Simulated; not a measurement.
# MgBe3: a trial structure relaxed, part 2 of 4

Aim: relax MgBe3 from this start, BiF3 (D0_3) type (Fm-3m, No. 225), and see where it ends.

DFT PBE, scalar-relativistic, plane waves, PAW. Earlier steps stand in the parts before.

## Step 4: The relaxation

Input file input.yaml:

```yaml
crystal:
  lattice:
    - [0.0, 2.8000357072, 2.8000357072]
    - [2.8000357072, 0.0, 2.8000357072]
    - [2.8000357072, 2.8000357072, 0.0]
  atoms:
    - { symbol: Mg, position: [0.0, 0.0, 0.0] }
    - { symbol: Be, position: [0.5, 0.5, 0.5] }
    - { symbol: Be, position: [0.25, 0.25, 0.25] }
    - { symbol: Be, position: [0.75, 0.75, 0.75] }
basis:
  ecutwfc: 420
kpoints:
  mp_grid: { grid: [14, 14, 14] }
hamiltonian:
  xc: pbe
scf:
  occupations: { method: gaussian, width: 0.1 }
output:
  forces: true
  stress: true
  eigenvalues: true
relax:
  adjacent_minimum: "off"
  f_tol: 0.01
  max_steps: 80
  cell: { stress_tol: 0.05 }
```

The run is started by

```console
dft run input.yaml --threads 1 --pin off --max-ram 2560MiB --backend cpu --events-out ev --progress --plain --runs-dir out
```

Standard output:

```text
Warning: RAYON_NUM_THREADS=1 ignored (pool sized by the plan → 1); use --threads N
Engine: dft, x86_64-unknown-linux-gnu
Pseudopotentials: kind: paw
Pseudopotential: Mg, paw, valence charge 10, recommended cutoff 420 eV (normal), Mg.paw
Pseudopotential: Be, paw, valence charge 2, recommended cutoff 420 eV (normal), Be.paw
Functional definition: PBE
  parameter kappa = 0.804
  parameter beta = 0.06672455060314922
  exchange = pbe_x(kappa = kappa, mu = beta*pi^2/3)
  correlation = pbe_c(beta = beta)
Crystal: 4 atoms, lattice volume = 43.906 Å³
Basis set: ecut = 420 eV, 869 PW (Γ), exchange–correlation on 54×54×54 points (8 copies of the dense FFT grid, shifted against one another)
Bands: 12, of which v1, the nominal top of the filled ones, is band 8 counted from 1 (7 counted from 0)
Symmetry: 48 space group operations
Space group: Fm-3m (ITA 225), of the structure as read, at distance tolerance 3.5e-5 Å
k-points: 104 of 2744
Non-local potential: Mg, projectors of the file, l = 0: 3, l = 1: 2, l = 2: 1
Non-local potential: Be, projectors of the file, l = 0: 2, l = 1: 2, l = 2: 1
PAW form: soft (Blöchl's): semilocal exchange-correlation on the pseudo side does not see the compensation charge
PAW one-centre angular grid: Mg, 110 points (default); XC on 64 Gauss nodes
PAW one-centre angular grid: Be, 110 points (default); XC on 64 Gauss nodes
Initial density: superposition of atomic densities (neutral atoms: chi_scale 0, normalization atom), corrected by the library's trained network
Initial wavefunctions: pseudopotential atomic-orbital guess
Functional: x = pbe(κ = 0.804, μ = 0.2195149727645171), c = pbe(β = 0.06672455060314922)
SCF iter   1: F=—  HF=-2200.493151 eV  |F-HF|=—  |Δ(HF+E_count)|=         —  Δρ=3.73e-3  dr2=1.23e-2  ethr=1.77e-3  ⟨swp⟩=5.6  Hψ=7323  notcnv=0
preconditioner: auto → Kerker (q_TF=auto, 2.306 Å⁻¹)  [metal: Δε(μ)=0.032 eV  Ē_g=7.602 eV  σ=0.100 eV  W_gap=0.18  n_scr=14 (ndim 8)  ℏωp=15.9 eV  f_vac=0.000  D(μ)=0.66/eV (n_scr^D=0)]
SCF iter   2: F=—  HF=-2200.490211 eV  |F-HF|=—  |Δ(HF+E_count)|=   2.94e-3  Δρ=2.23e-3  dr2=4.47e-3  ethr=7.70e-5  ⟨swp⟩=1.0  Hψ=2081  notcnv=0
SCF iter   3: F=—  HF=-2200.488667 eV  |F-HF|=—  |Δ(HF+E_count)|=   1.54e-3  Δρ=3.01e-4  dr2=6.77e-5  ethr=2.79e-5  ⟨swp⟩=2.0  Hψ=1639  notcnv=0
SCF iter   4: F=—  HF=-2200.488606 eV  |F-HF|=—  |Δ(HF+E_count)|=   6.09e-5  Δρ=6.93e-5  dr2=2.68e-6  ethr=4.23e-7  ⟨swp⟩=2.0  Hψ=1652  notcnv=0
SCF iter   5: F=—  HF=-2200.488605 eV  |F-HF|=—  |Δ(HF+E_count)|=   1.29e-6  Δρ=2.14e-5  dr2=9.11e-8  ethr=1.67e-8  ⟨swp⟩=2.0  Hψ=2061  notcnv=0
SCF iter   6: F=-2200.488605 eV  HF=-2200.488605 eV  |F-HF|=5.81e-10  |Δ(HF+E_count)|=   1.15e-7  Δρ=3.19e-6  dr2=2.58e-9  ethr=5.70e-10  ⟨swp⟩=5.0  Hψ=5427  notcnv=0
SCF 1 converged in 6 iterations: F = -2200.488605 eV  dr2 = 2.58e-9
relax step   1: F+E_penalty+E_count = -2200.48860458 eV  Δ(F+E_penalty+E_count) = +0.000e0 eV  max|allowed force component| = 1.330e-17 eV/Å  Δτ_max = 0.0000 Å  P = +0.226 GPa  Ω = 43.906 Å³  (6 SCF iters, dr2 threshold 1.00e-7 eV, accepted)
Crystal: 4 atoms, lattice volume = 43.997 Å³
Initial density: handed on by an earlier stage of this run
Initial wavefunctions: those handed on with the density
iter 1 solved again at ethr=4.17e-8 eV; its pass at ethr=3.10e-3 eV (dr2=6.67e-6 eV) is discarded
SCF iter   1: F=—  HF=-2200.488700 eV  |F-HF|=—  |Δ(HF+E_count)|=         —  Δρ=8.59e-5  dr2=6.40e-6  ethr=4.17e-8  ⟨swp⟩=2.7  Hψ=9017  notcnv=0
preconditioner: auto → Kerker (q_TF=auto, 2.305 Å⁻¹)  [metal: Δε(μ)=0.074 eV  Ē_g=7.590 eV  σ=0.100 eV  W_gap=0.37  n_scr=14 (ndim 8)  ℏωp=15.8 eV  f_vac=0.000  D(μ)=0.66/eV (n_scr^D=0)]
SCF iter   2: F=—  HF=-2200.488671 eV  |F-HF|=—  |Δ(HF+E_count)|=   2.84e-5  Δρ=5.62e-5  dr2=2.90e-6  ethr=4.00e-8  ⟨swp⟩=1.0  Hψ=1248  notcnv=0
SCF iter   3: F=-2200.488670 eV  HF=-2200.488670 eV  |F-HF|=3.53e-8  |Δ(HF+E_count)|=   1.46e-6  Δρ=9.36e-6  dr2=4.97e-8  ethr=8.01e-10  ⟨swp⟩=3.0  Hψ=4803  notcnv=0
SCF 2 converged in 3 iterations: F = -2200.488670 eV  dr2 = 4.97e-8
relax step   2: F+E_penalty+E_count = -2200.48866978 eV  Δ(F+E_penalty+E_count) = -6.520e-5 eV  max|allowed force component| = 1.446e-18 eV/Å  Δτ_max = 0.0000 Å  P = +0.050 GPa  Ω = 43.997 Å³  energy of the carried Pulay correction = -1.346e-5 eV  (3 SCF iters, dr2 threshold 1.28e-7 eV, accepted)
Initial wavefunctions: pseudopotential atomic-orbital guess (no wavefunctions were taken with the density)
iter 1 solved again at ethr=3.16e-9 eV; its pass at ethr=3.10e-3 eV (dr2=5.05e-7 eV) is discarded
SCF iter   1: F=—  HF=-2200.488708 eV  |F-HF|=—  |Δ(HF+E_count)|=         —  Δρ=9.78e-6  dr2=5.20e-8  ethr=3.16e-9  ⟨swp⟩=3.3  Hψ=11270  notcnv=0
preconditioner: auto → Kerker (q_TF=auto, 2.305 Å⁻¹)  [metal: Δε(μ)=0.073 eV  Ē_g=7.590 eV  σ=0.100 eV  W_gap=0.37  n_scr=14 (ndim 8)  ℏωp=15.8 eV  f_vac=0.000  D(μ)=0.66/eV (n_scr^D=0)]
SCF iter   2: F=—  HF=-2200.488682 eV  |F-HF|=—  |Δ(HF+E_count)|=   2.63e-5  Δρ=5.98e-6  dr2=2.26e-8  ethr=3.25e-10  ⟨swp⟩=2.1  Hψ=1723  notcnv=0
SCF iter   3: F=—  HF=-2200.488682 eV  |F-HF|=—  |Δ(HF+E_count)|=   1.07e-8  Δρ=1.54e-6  dr2=1.30e-9  ethr=1.41e-10  ⟨swp⟩=2.1  Hψ=1678  notcnv=0
SCF iter   4: F=-2200.488682 eV  HF=-2200.488682 eV  |F-HF|=3.37e-11  |Δ(HF+E_count)|=  6.30e-10  Δρ=2.60e-7  dr2=3.43e-11  ethr=1.00e-12  ⟨swp⟩=3.0  Hψ=4985  notcnv=0
SCF 3 converged in 4 iterations: F = -2200.488682 eV  dr2 = 3.43e-11
relax step   3: F+E_penalty+E_count = -2200.48868199 eV  Δ(F+E_penalty+E_count) = -1.221e-5 eV  max|allowed force component| = 1.059e-17 eV/Å  Δτ_max = 0.0000 Å  P = +0.050 GPa  Ω = 43.997 Å³  stress off target by 5.02e-2 GPa  SCF on the basis re-selected at this cell (its energy is not comparable with the rows above)  (4 SCF iters)
basis re-selected at this cell: Δ(F+E_penalty+E_count) = -1.221e-5 eV, ΔP = +0.000 GPa vs the last step (what re-selecting the basis moved, of the pressure what is left beyond the Pulay correction that the steps carried, after the strain that the cell walked since its last selection, with what the two solves' SCF thresholds leave and, on support functions, any second-order correction that the steps lacked; it is no measure of the basis error at this ecutwfc). This SCF's stress stands 5.02e-2 GPa from its target on what of the cell is left free (relax.cell.stress_tol is 5.00e-2 GPa) and its largest allowed force component is 1.06e-17 eV/Å (relax.f_tol is 1.00e-2 eV/Å): not within both, so this SCF does not close the relaxation
Crystal: 4 atoms, lattice volume = 44.023 Å³
iter 1 solved again at ethr=3.24e-9 eV; its pass at ethr=3.10e-3 eV (dr2=5.19e-7 eV) is discarded
SCF iter   1: F=—  HF=-2200.488709 eV  |F-HF|=—  |Δ(HF+E_count)|=         —  Δρ=2.40e-5  dr2=4.97e-7  ethr=3.24e-9  ⟨swp⟩=2.7  Hψ=9102  notcnv=0
preconditioner: auto → Kerker (q_TF=auto, 2.305 Å⁻¹)  [metal: Δε(μ)=0.074 eV  Ē_g=7.587 eV  σ=0.100 eV  W_gap=0.37  n_scr=14 (ndim 8)  ℏωp=15.8 eV  f_vac=0.000  D(μ)=0.66/eV (n_scr^D=0)]
SCF iter   2: F=—  HF=-2200.488682 eV  |F-HF|=—  |Δ(HF+E_count)|=   2.64e-5  Δρ=1.62e-5  dr2=2.42e-7  ethr=3.11e-9  ⟨swp⟩=1.0  Hψ=1248  notcnv=0
SCF iter   3: F=-2200.488682 eV  HF=-2200.488682 eV  |F-HF|=3.16e-9  |Δ(HF+E_count)|=   1.23e-7  Δρ=3.13e-6  dr2=4.27e-9  ethr=3.94e-11  ⟨swp⟩=3.1  Hψ=4983  notcnv=0
SCF 4 converged in 3 iterations: F = -2200.488682 eV  dr2 = 4.27e-9
relax step   4: F+E_penalty+E_count = -2200.48868223 eV  Δ(F+E_penalty+E_count) = -2.383e-7 eV  max|allowed force component| = 1.214e-17 eV/Å  Δτ_max = 0.0000 Å  P = +0.000 GPa  Ω = 44.023 Å³  energy of the carried Pulay correction = -3.850e-6 eV  (3 SCF iters, dr2 threshold 6.30e-9 eV, accepted)
iter 1 solved again at ethr=3.02e-9 eV; its pass at ethr=3.10e-3 eV (dr2=4.83e-7 eV) is discarded
SCF iter   1: F=—  HF=-2200.488711 eV  |F-HF|=—  |Δ(HF+E_count)|=         —  Δρ=3.87e-6  dr2=7.27e-9  ethr=3.02e-9  ⟨swp⟩=3.2  Hψ=11285  notcnv=0
SCF iter   2: F=—  HF=-2200.488685 eV  |F-HF|=—  |Δ(HF+E_count)|=   2.63e-5  Δρ=1.57e-6  dr2=1.27e-9  ethr=4.54e-11  ⟨swp⟩=2.0  Hψ=2087  notcnv=0
SCF iter   3: F=—  HF=-2200.488685 eV  |F-HF|=—  |Δ(HF+E_count)|=  5.34e-10  Δρ=7.65e-7  dr2=3.13e-10  ethr=7.92e-12  ⟨swp⟩=1.3  Hψ=1393  notcnv=0
SCF iter   4: F=-2200.488685 eV  HF=-2200.488685 eV  |F-HF|=6.37e-12  |Δ(HF+E_count)|=  1.16e-10  Δρ=9.21e-8  dr2=5.72e-12  ethr=1.00e-12  ⟨swp⟩=3.0  Hψ=4860  notcnv=0
SCF 5 converged in 4 iterations: F = -2200.488685 eV  dr2 = 5.72e-12
relax step   5: F+E_penalty+E_count = -2200.48868492 eV  Δ(F+E_penalty+E_count) = -2.689e-6 eV  max|allowed force component| = 4.337e-18 eV/Å  Δτ_max = 0.0000 Å  P = +0.000 GPa  Ω = 44.023 Å³  stress off target by 2.44e-4 GPa  SCF on the basis re-selected at this cell (its energy is not comparable with the rows above)  (4 SCF iters)
basis re-selected at this cell: Δ(F+E_penalty+E_count) = -2.689e-6 eV, ΔP = +0.000 GPa vs the last step (what re-selecting the basis moved, of the pressure what is left beyond the Pulay correction that the steps carried, after the strain that the cell walked since its last selection, with what the two solves' SCF thresholds leave and, on support functions, any second-order correction that the steps lacked; it is no measure of the basis error at this ecutwfc). This SCF's stress stands 2.44e-4 GPa from its target on what of the cell is left free (relax.cell.stress_tol is 5.00e-2 GPa) and its largest allowed force component is 4.34e-18 eV/Å (relax.f_tol is 1.00e-2 eV/Å): within both
SCF converged after 4 iterations
Free energy (F): -2200.488685 eV
Harris-Foulkes:  -2200.488685 eV  (|F-HF|=6.37e-12)
Internal energy: -2200.485391 eV  (E = F + TS)
E sigma→0 (E₀):  -2200.487038 eV
Entropy (-TS):   -0.003294 eV (-0.823 meV/atom)
Fermi energy:    7.689989 eV
--- Per-component energies (eV) ---
  E_band       = -317.990349
  E_kinetic    = 133.867672
  E_local      = -1688.256351  (includes V_loc(G=0)·N_el)
  E_nonlocal   = 108.210030
  E_hartree    = 627.705944
  E_xc         = -86.786863
  E_vxc        = -97.890886  (∫ρ·V_xc dr)
  E_paw        = -469.537794  (= ΣΔE_a)
  E_vpaw       = -29.332615  (= ΣTr[D̂ρ^β])
  E_aug_tail   = -0.000006  (compensation charges beyond the density's cutoff)
  E_ewald      = -825.688022
  E_smearing   = -0.003294  (= −TS)
  E_closure    = 0.000000  (closes the sum)
  Σ components = -2200.488685   (vs F -2200.488685, Δ=0.00e0)
--- Forces (eV/Å), atoms counted from 1 ---
  atom   1  Mg     0.00000000    -0.00000000     0.00000000
  atom   2  Be     0.00000000    -0.00000000    -0.00000000
  atom   3  Be    -0.00000000    -0.00000000    -0.00000000
  atom   4  Be     0.00000000     0.00000000     0.00000000
  max |Σ_I F_I| component: 4.63e-18 eV/Å
--- Stress (GPa, compression-positive) ---
        0.000244      -0.000000      -0.000000
       -0.000000       0.000244      -0.000000
       -0.000000      -0.000000       0.000244
  P = ⅓ Tr σ = 0.0002 GPa (0.002 kbar)
--- Band table (eV; the first three rows and the last of 104) ---
  k-point 0: bands = ["-68.0454", "-34.8006", "-34.8006", "-34.8006", "-2.2753", "7.9735", "7.9735", "7.9735", "9.4071", "9.4071", "9.4071", "12.4340"]
  k-point 1: bands = ["-68.0454", "-34.8007", "-34.8006", "-34.8006", "-2.2134", "7.2464", "7.8207", "7.8207", "9.6129", "9.6129", "9.9602", "12.1308"]
  k-point 2: bands = ["-68.0454", "-34.8011", "-34.8007", "-34.8007", "-2.0281", "6.0575", "7.5372", "7.5372", "9.9117", "9.9117", "10.5928", "11.7482"]
  k-point 103: bands = ["-68.0452", "-34.8029", "-34.8025", "-34.8019", "2.3337", "2.3880", "2.8710", "2.9579", "9.7538", "11.2154", "11.2502", "12.9276"]
--- Relaxed structure (3 steps of the walk, 3 accepted, 2 SCFs on fresh bases) ---
  F+E_penalty+E_count = -2200.48868492 eV   max|allowed force component| = 4.337e-18 eV/Å   (the final SCF, on the basis selected at the relaxed cell)
  cell:  # Å, volume = 44.0231 Å³
    - [-6.36921504111947e-36, 2.802528641141124, 2.802528641141124]
    - [2.802528641141124, -5.636755311390747e-34, 2.802528641141124]
    - [2.802528641141124, 2.802528641141124, -3.917067250288484e-34]
  atoms:
    - { symbol: Mg, position: [1.0436577464458299e-35, -1.8362666866267331e-35, -1.7461466023265037e-35] }
    - { symbol: Be, position: [0.5, 0.5, 0.5] }
    - { symbol: Be, position: [0.25, 0.25, 0.25] }
    - { symbol: Be, position: [0.75, 0.75, 0.75] }
```

Run time: 5.3 s. Hardware: 1 thread of AMD EPYC 9B45 (Zen 5), shared host; peak memory 0.41 GiB.

Relaxation path:

```csv
step,E - E(step 1) (eV/cell),largest force component (eV/Å),pressure (GPa),volume (Å³)
1,0.0000,0.0000,0.23,43.91
2,-0.0001,0.0000,0.05,44.00
3,-0.0001,0.0000,0.05,44.00
4,-0.0001,0.0000,0.00,44.02
5,-0.0001,0.0000,0.00,44.02
```

Step 1 is the start. Steps 3, 5 each repeat the geometry before them on a plane-wave basis chosen anew, so the energy can jump there without any move.

Lengths and angles in the start's conventional setting:

|  | before | after | change |
| --- | --- | --- | --- |
| a (Å) | 5.600 | 5.605 | +0.1 % |
| b (Å) | 5.600 | 5.605 | +0.1 % |
| c (Å) | 5.600 | 5.605 | +0.1 % |
| volume (Å³/atom) | 10.98 | 11.01 | +0.3 % |
| shortest distance (Å) | 2.425 | 2.427 | +0.1 % |
| space group (0.01 Å) | Fm-3m | Fm-3m | same |

Forces and stress were held to the start's 48 operations: a distortion of lower symmetry was not tested.

## Step 5: A run with other settings

Input file input.yaml:

```yaml
crystal:
  lattice:
    - [0.0, 2.8025286411, 2.8025286411]
    - [2.8025286411, 0.0, 2.8025286411]
    - [2.8025286411, 2.8025286411, 0.0]
  atoms:
    - { symbol: Mg, position: [0.0, 0.0, 0.0] }
    - { symbol: Be, position: [0.5, 0.5, 0.5] }
    - { symbol: Be, position: [0.25, 0.25, 0.25] }
    - { symbol: Be, position: [0.75, 0.75, 0.75] }
basis:
  ecutwfc: 420
kpoints:
  mp_grid: { grid: [14, 14, 14] }
hamiltonian:
  xc: pbe
scf:
  max_iter: 50
output:
  forces: true
  eigenvalues: true
  stress: true
```

The run is started by

```console
dft run input.yaml --threads 1 --pin off --max-ram 2560MiB --backend cpu --events-out ev --progress --plain --runs-dir out
```

Standard output:

```text
Error: YAML parse error: `scf.occupations.method` is required: fixed only where the cell keeps a band gap throughout the run, explicit beside scf.occupations.values (under evaluate: without them), else a smearing such as fermi_dirac (scf.occupations.width is optional; its entry in the input reference gives the default)
```

It took 0.02 s on 1 thread of AMD EPYC 9B45 (Zen 5), shared host; peak memory 0.028 GiB.

## Step 6: Reading the log

The program refused the input before any cycle. It says: «`scf.occupations.method` is required: fixed only where the cell keeps a band gap throughout the run, explicit beside scf.occupations.values (under evaluate: without them) ...»

A required setting is missing, and the program won't guess it.

Remedy: set scf.occupations.method to gaussian and scf.occupations.width to 0.1.

## Step 7: Reference for the rattle test

Input file input.yaml:

```yaml
crystal:
  lattice:
    - [-2.8025286411, 0.0, -2.8025286411]
    - [-2.8025286411, -2.8025286411, 0.0]
    - [-5.6050572823, 2.8025286411, 2.8025286411]
  atoms:
    - { symbol: Mg, position: [1.0, 1.0, 0.0] }
    - { symbol: Mg, position: [0.5, 0.5, 0.5] }
    - { symbol: Be, position: [0.25, 0.25, 0.25] }
    - { symbol: Be, position: [0.75, 0.75, 0.75] }
    - { symbol: Be, position: [0.625, 0.625, 0.125] }
    - { symbol: Be, position: [0.125, 0.125, 0.625] }
    - { symbol: Be, position: [0.875, 0.875, 0.375] }
    - { symbol: Be, position: [0.375, 0.375, 0.875] }
basis:
  ecutwfc: 420
kpoints:
  mp_grid: { grid: [8, 8, 8] }
hamiltonian:
  xc: pbe
scf:
  occupations: { method: gaussian, width: 0.1 }
output:
  forces: true
  stress: true
  eigenvalues: true
```

The run is started by

```console
dft run input.yaml --threads 1 --pin off --max-ram 2560MiB --backend cpu --events-out ev --progress --plain --runs-dir out
```

Standard output, shortened:

```text
[...]
SCF converged after 6 iterations
Free energy (F): -4400.969925 eV
[...]
E sigma→0 (E₀):  -4400.963396 eV
Entropy (-TS):   -0.013058 eV (-1.632 meV/atom)
Fermi energy:    7.634707 eV
[...]
--- Forces (eV/Å), atoms counted from 1 ---
  atom   1  Mg    -0.00000000     0.00000000     0.00000000
  atom   2  Mg    -0.00000000    -0.00000000    -0.00000000
  atom   3  Be     0.00000000    -0.00000000     0.00000000
[...]
  atom   6  Be     0.00262198    -0.00262198    -0.00262198
  atom   7  Be    -0.00262198     0.00262198     0.00262198
  atom   8  Be    -0.00262198     0.00262198     0.00262198
[...]
--- Stress (GPa, compression-positive) ---
       -0.102893       0.121382       0.121382
        0.121382      -0.102893      -0.121382
        0.121382      -0.121382      -0.102893
  P = ⅓ Tr σ = -0.1029 GPa (-1.029 kbar)
--- Band table (eV; the first three rows and the last of 65) ---
[... band rows left out ...]
[...]
```

It took 1.9 s on 1 thread of AMD EPYC 9B45 (Zen 5), shared host; peak memory 0.45 GiB.

The cell is 2 times the relaxed one, so that distortions of longer period can show.

(Part 2 of 4 ends here.)
